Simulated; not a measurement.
C2H6BBr, SMILES BCCBr, energies of removing a hydrogen

With the program through its Python package.

Interactive session:
```pycon
>>> import dft as az
>>> from ase import Atoms
>>> def energy_of(molecule, charge=0, unpaired=0):
...     calc = molecule.calculation().basis(gaussian="def2-SVPD").functional("CAM-B3LYP")
...     if charge:
...         calc = calc.charge(charge)
...     if unpaired:
...         calc = calc.spin("collinear", total=unpaired)
...     return calc.run(threads=1, backend="cpu").report["free_energy_ev"]
...
>>> def without(molecule, index):
...     rest = az.Crystal.molecule()
...     for i, site in enumerate(molecule.cartesian_sites):
...         if i != index:
...             rest = rest.atom(site.symbol, site.position_ang)
...     return rest
...
>>> atoms = Atoms(["B", "C", "C", "Br", "H", "H", "H", "H", "H", "H"], positions=[
...     (-1.1339, 0.8134, -0.1275),
...     (-0.4085, -0.5343, -0.0573),
...     (1.0402, -0.3404, 0.2734),
...     (2.1235, 0.4869, -1.1835),
...     (-1.7089, 1.1755, -1.1623),
...     (-1.2324, 1.5829, 0.8033),
...     (-0.4731, -1.0638, -1.0213),
...     (-0.8465, -1.1323, 0.7246),
...     (1.532, -1.3184, 0.5275),
...     (1.1907, 0.2793, 1.2261),
... ])
>>> molecule = az.Crystal.molecule_from_ase(atoms)
>>> whole = energy_of(molecule, 0)
>>> hydrogen = energy_of(az.Crystal.molecule().atom("H", (0, 0, 0)), 0, 1)
>>> print(f"E(molecule) = {whole:.5f} eV, E(H) = {hydrogen:.5f} eV")
E(molecule) = -72884.81515 eV, E(H) = -13.54842 eV
>>> for index in [5, 7, 9]:
...     radical = energy_of(without(molecule, index), 0, 1)
...     print(f"H{index}: homolysis {23.060548 * (radical + hydrogen - whole):.1f} kcal/mol")
...     anion = energy_of(without(molecule, index), -1)
...     print(f"H{index}: loss of a proton {23.060548 * (anion - whole):.1f} kcal/mol")
...
H5: homolysis 109.6 kcal/mol
H5: loss of a proton 422.8 kcal/mol
H7: homolysis 106.1 kcal/mol
H7: loss of a proton 369.4 kcal/mol
H9: homolysis 107.8 kcal/mol
H9: loss of a proton 399.2 kcal/mol
```

Reading the output:
- Total energies depend on the basis set; only differences at equal settings carry meaning.
- The geometry is a force-field or estimated start, not a minimum of this method, and the basis set is short of its limit. All parts are taken at fixed geometry, without zero-point energy.
- The spin-orbit lowering of heavy atoms is left out.
- It ran for 78 s on 1 thread of Arm Neoverse V1 (shared host), peak memory 0.61 GiB.
